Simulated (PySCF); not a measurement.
# C8H8F+: runs on many settings, part 2 of 2

PySCF 2.14.0. Atoms count from 0.

## 6. Indirect couplings: wB97X/6-31++G**

The job: settings as JSON, then the geometry in Å.

```
{"job": {"kind": "j", "xc": "wB97X", "basis": "6-31++G**"}, "charge": 1, "multiplicity": 1}
C     -2.140022    -1.419333     0.962153
C     -1.255558    -0.525765     0.432573
C     -1.699317     0.757655    -0.044863
C     -0.794379     1.639272    -0.573091
C      0.559208     1.294423    -0.648997
C      1.034869     0.049563    -0.192586
C      2.498813    -0.279328    -0.292484
F      3.188375     0.753179    -0.846959
C      0.140977    -0.848668     0.339860
H     -3.194225    -1.194564     1.040375
H     -1.818458    -2.386007     1.323708
H     -2.748126     1.006012     0.022397
H     -1.113464     2.605136    -0.935101
H      1.269974     1.995517    -1.067837
H      2.661647    -1.159404    -0.927323
H      2.928679    -0.463511     0.700116
H      0.474008    -1.812149     0.698149
```

With the program's defaults for keys left out, this is: wB97X/6-31++G** indirect spin-spin coupling, non-relativistic, gas phase.

What it wrote:

```text
coarse grid: 14736 points
cycle   1  E = -409.0918475652  dE =  2.229e+00  |g| = 5.412e-01  |ddm| = 1.356e+01
cycle   2  E = -409.1273834030  dE = -3.554e-02  |g| = 5.134e-01  |ddm| = 6.796e+00
cycle   3  E = -409.1708540525  dE = -4.347e-02  |g| = 7.097e-02  |ddm| = 2.009e+00
cycle   4  E = -409.1719429161  dE = -1.089e-03  |g| = 2.309e-02  |ddm| = 6.867e-01
cycle   5  E = -409.1721019090  dE = -1.590e-04  |g| = 5.239e-03  |ddm| = 1.815e-01
cycle   6  E = -409.1721124242  dE = -1.052e-05  |g| = 2.103e-03  |ddm| = 8.189e-02
cycle   7  E = -409.1721148163  dE = -2.392e-06  |g| = 7.756e-04  |ddm| = 3.295e-02
final grid: 144248 points
cycle   8  E = -409.1069035554  dE = -1.300e-04  |g| = 6.808e-03  |ddm| = 6.144e-01
cycle   9  E = -409.1069061985  dE = -2.643e-06  |g| = 7.138e-03  |ddm| = 9.261e-02
cycle  10  E = -409.1069139491  dE = -7.751e-06  |g| = 5.153e-04  |ddm| = 2.799e-02
cycle  11  E = -409.1069140963  dE = -1.473e-07  |g| = 2.514e-04  |ddm| = 9.580e-03
cycle  12  E = -409.1069141210  dE = -2.463e-08  |g| = 7.500e-05  |ddm| = 2.822e-03
cycle  13  E = -409.1069141267  dE = -5.678e-09  |g| = 4.698e-05  |ddm| = 1.249e-03
cycle  14  E = -409.1069141282  dE = -1.541e-09  |g| = 1.134e-05  |ddm| = 6.092e-04
cycle  15  E = -409.1069141285  dE = -2.607e-10  |g| = 7.646e-06  |ddm| = 2.238e-04
converged SCF energy = -409.1069141285

Indirect spin-spin couplings (Hz)
  i      j    bonds     total        FC       PSO       DSO        SD
  0 C    7 F    5     -0.857    -0.187    -0.268    -0.196    -0.206
  0 C    9 H    1    169.804   170.898    -1.543     0.450         -
  0 C   10 H    1    169.042   170.135    -1.547     0.454         -
  0 C   11 H    3      1.370     1.371     0.011    -0.012         -
  0 C   12 H    4      1.086     1.187     0.244    -0.344         -
  0 C   13 H    5     -4.493    -4.429     0.276    -0.340         -
  0 C   14 H    5     -1.202    -1.147     0.084    -0.139         -
  0 C   15 H    5     -1.202    -1.147     0.083    -0.139         -
  0 C   16 H    3      2.740     2.752    -0.027     0.015         -
  1 C    7 F    4      1.872     1.421     0.415    -0.194     0.230
  1 C    9 H    2     -2.010    -0.429    -1.224    -0.358         -
  1 C   10 H    2     -1.956    -0.375    -1.226    -0.354         -
  1 C   11 H    2      2.932     3.722    -0.588    -0.201         -
  1 C   12 H    3      5.280     5.525     0.186    -0.431         -
  1 C   13 H    4      1.087     1.213     0.222    -0.348         -
  1 C   14 H    4     -0.821    -0.758     0.089    -0.153         -
  1 C   15 H    4     -0.821    -0.757     0.089    -0.153         -
  1 C   16 H    2      1.638     2.434    -0.626    -0.170         -
  2 C    7 F    5      1.046     0.750     0.101    -0.192     0.387
  2 C    9 H    3      3.273     3.099     0.107     0.067         -
  2 C   10 H    3      5.497     5.684     0.272    -0.459         -
  2 C   11 H    1    163.586   163.614    -0.864     0.836         -
  2 C   12 H    2     -1.050     0.399    -1.073    -0.376         -
  2 C   13 H    3      5.830     5.942     0.356    -0.468         -
  2 C   14 H    5      1.176     1.277     0.117    -0.218         -
  2 C   15 H    5      1.175     1.276     0.116    -0.218         -
  2 C   16 H    3      0.773     1.157     0.069    -0.452         -
  3 C    7 F    4      2.104     2.227     0.038    -0.158    -0.002
  3 C    9 H    4      1.792     1.812     0.228    -0.248         -
  3 C   10 H    4      2.609     2.705     0.248    -0.344         -
  3 C   11 H    2     -2.237    -0.791    -1.084    -0.362         -
  3 C   12 H    1    163.813   163.153    -0.187     0.847         -
  3 C   13 H    2     -1.053     0.042    -0.831    -0.263         -
  3 C   14 H    4     -1.486    -1.372     0.156    -0.270         -
  3 C   15 H    4     -1.480    -1.367     0.156    -0.270         -
  3 C   16 H    4     -0.322    -0.184     0.278    -0.416         -
  4 C    7 F    3     15.032    17.433    -2.685     0.168     0.116
  4 C    9 H    5     -4.533    -4.416     0.144    -0.260         -
  4 C   10 H    5     -4.486    -4.369     0.144    -0.261         -
  4 C   11 H    3      5.974     6.083     0.367    -0.477         -
  4 C   12 H    2     -0.071     1.195    -0.968    -0.299         -
  4 C   13 H    1    164.824   165.057    -1.146     0.913         -
  4 C   14 H    3      3.109     3.256     0.133    -0.279         -
  4 C   15 H    3      3.124     3.271     0.133    -0.280         -
  4 C   16 H    3      4.363     4.458     0.374    -0.469         -
  5 C    7 F    2     18.264    18.727    -1.428     0.082     0.883
  5 C    9 H    4      2.232     2.311     0.223    -0.302         -
  5 C   10 H    4      1.410     1.404     0.203    -0.197         -
  5 C   11 H    4     -0.682    -0.544     0.232    -0.370         -
  5 C   12 H    3      4.912     5.145     0.188    -0.420         -
  5 C   13 H    2     -1.560    -0.471    -0.968    -0.121         -
  5 C   14 H    2     -3.122    -3.061    -0.098     0.036         -
  5 C   15 H    2     -3.090    -3.028    -0.098     0.037         -
  5 C   16 H    2     -2.520    -1.061    -1.248    -0.210         -
  6 C    7 F    1   -136.807  -175.793    22.362     0.843    15.781
  6 C    9 H    5      0.173     0.232     0.147    -0.207         -
  6 C   11 H    5      0.168     0.260     0.191    -0.283         -
  6 C   13 H    3      2.047     2.034    -0.009     0.021         -
  6 C   14 H    1    157.614   156.842    -0.270     1.042         -
  6 C   15 H    1    157.979   157.206    -0.270     1.042         -
  6 C   16 H    3      4.243     4.072    -0.023     0.195         -
  7 F    8 C    3      4.584     4.866     0.051    -0.281    -0.052
  7 F    9 H    6      0.199     0.414     0.445    -0.760     0.101
  7 F   10 H    6     -0.150     0.190     0.288    -0.630     0.002
  7 F   11 H    6     -0.288     0.072     0.619    -0.919    -0.060
  7 F   13 H    4      1.392     2.071    -2.275     1.646    -0.050
  7 F   14 H    2     38.754    34.663     8.074    -1.075    -2.909
  7 F   15 H    2     38.539    34.461     8.073    -1.074    -2.921
  7 F   16 H    4     -0.993    -0.186     0.146    -1.073     0.120
  8 C    9 H    3      6.875     7.068     0.254    -0.447         -
  8 C   10 H    3      4.520     4.347     0.081     0.092         -
  8 C   11 H    3      0.950     1.317     0.085    -0.452         -
  8 C   12 H    4     -1.189    -1.022     0.245    -0.411         -
  8 C   13 H    3      3.784     3.855     0.395    -0.466         -
  8 C   14 H    3      3.903     4.042    -0.183     0.044         -
  8 C   15 H    3      3.909     4.048    -0.184     0.045         -
  8 C   16 H    1    159.734   159.597    -0.797     0.934         -
  9 H   10 H    2     -4.674    -3.620     2.508    -3.561         -
  9 H   11 H    4      1.333     0.831    -0.898     1.400         -
  9 H   12 H    5     -0.508    -0.242     0.620    -0.886         -
  9 H   13 H    6      1.550     1.938     0.758    -1.146         -
  9 H   14 H    6      0.176     0.433     0.520    -0.777         -
  9 H   15 H    6      0.176     0.433     0.520    -0.777         -
  9 H   16 H    4     -0.236     0.355     1.025    -1.617         -
 10 H   11 H    4      0.194     0.795     1.065    -1.666         -
 10 H   12 H    5     -0.239     0.224     0.910    -1.374         -
 10 H   13 H    6      1.526     1.923     0.776    -1.172         -
 10 H   14 H    6      0.429     0.470     0.143    -0.184         -
 10 H   15 H    6      0.429     0.470     0.142    -0.183         -
 10 H   16 H    4      0.872     0.331    -0.998     1.539         -
 11 H   12 H    3      7.406     7.656     0.221    -0.471         -
 11 H   14 H    6     -0.906    -0.556     0.715    -1.065         -
 11 H   15 H    6     -0.905    -0.555     0.714    -1.065         -
 11 H   16 H    4      1.596     2.219     1.219    -1.842         -
 12 H   13 H    3      6.977     7.054     0.116    -0.193         -
 12 H   14 H    5      0.181     0.564     0.799    -1.182         -
 12 H   15 H    5      0.183     0.566     0.800    -1.183         -
 12 H   16 H    5     -0.277     0.347     1.185    -1.809         -
 13 H   14 H    4     -1.630    -1.239     0.870    -1.260         -
 13 H   15 H    4     -1.632    -1.240     0.874    -1.266         -
 13 H   16 H    4      0.715     1.368     1.222    -1.875         -
 14 H   15 H    2    -15.263   -14.855     1.684    -2.093         -
 14 H   16 H    4     -1.222    -1.521    -0.498     0.797         -
 15 H   16 H    4     -1.220    -1.520    -0.501     0.802         -
```

Wall time 38 s (1 thread of AMD EPYC 9R14, shared host); peak memory 1.1 GiB.

The run ended normally, but its values are not to be used for the molecule: the state lies near a triplet instability (lowest triplet Hessian root 0.032 Eh), which can inflate the couplings, so they are set aside. Its HOMO lies at -14.69 eV, against -8.26 eV in step 5 (PW91/pcSseg-1), a different level, so the two don't compare directly.

## 7. Results

The summary covers parts 1 to 2.

| quantity | value |
| --- | --- |
| lowest singlet (HF/3-21G) | 3.85 eV (322 nm), f = 0.061 |
| brightest single state of those computed | state 5, 7.57 eV, f = 0.566 |
| ¹³C shifts against TMS (PW91/pcSseg-1, chloroform) | 212.5, 168.4, 161.2, 156.4, 155.9, 149.1, 142.3, 88.5 ppm |
| ¹H shifts against TMS (PW91/pcSseg-1, chloroform, means over atoms taken as alike) | 9.52, 9.38, 8.72, 8.63, 8.39, 6.42 ppm |
| shieldings of F (PW91/pcSseg-1, chloroform) | F7 422.5 ppm |
| property runs in this session | 5, of which 0 failed and 3 gave unsound results |

In words: The basis of HF/3-21G has no diffuse functions, so Rydberg states are missing and the high states are unreliable. C0 (carbocation centre) lies farthest downfield among carbon, at 212.5 ppm; the empty p orbital gives low-energy magnetic excitations and strong deshielding.
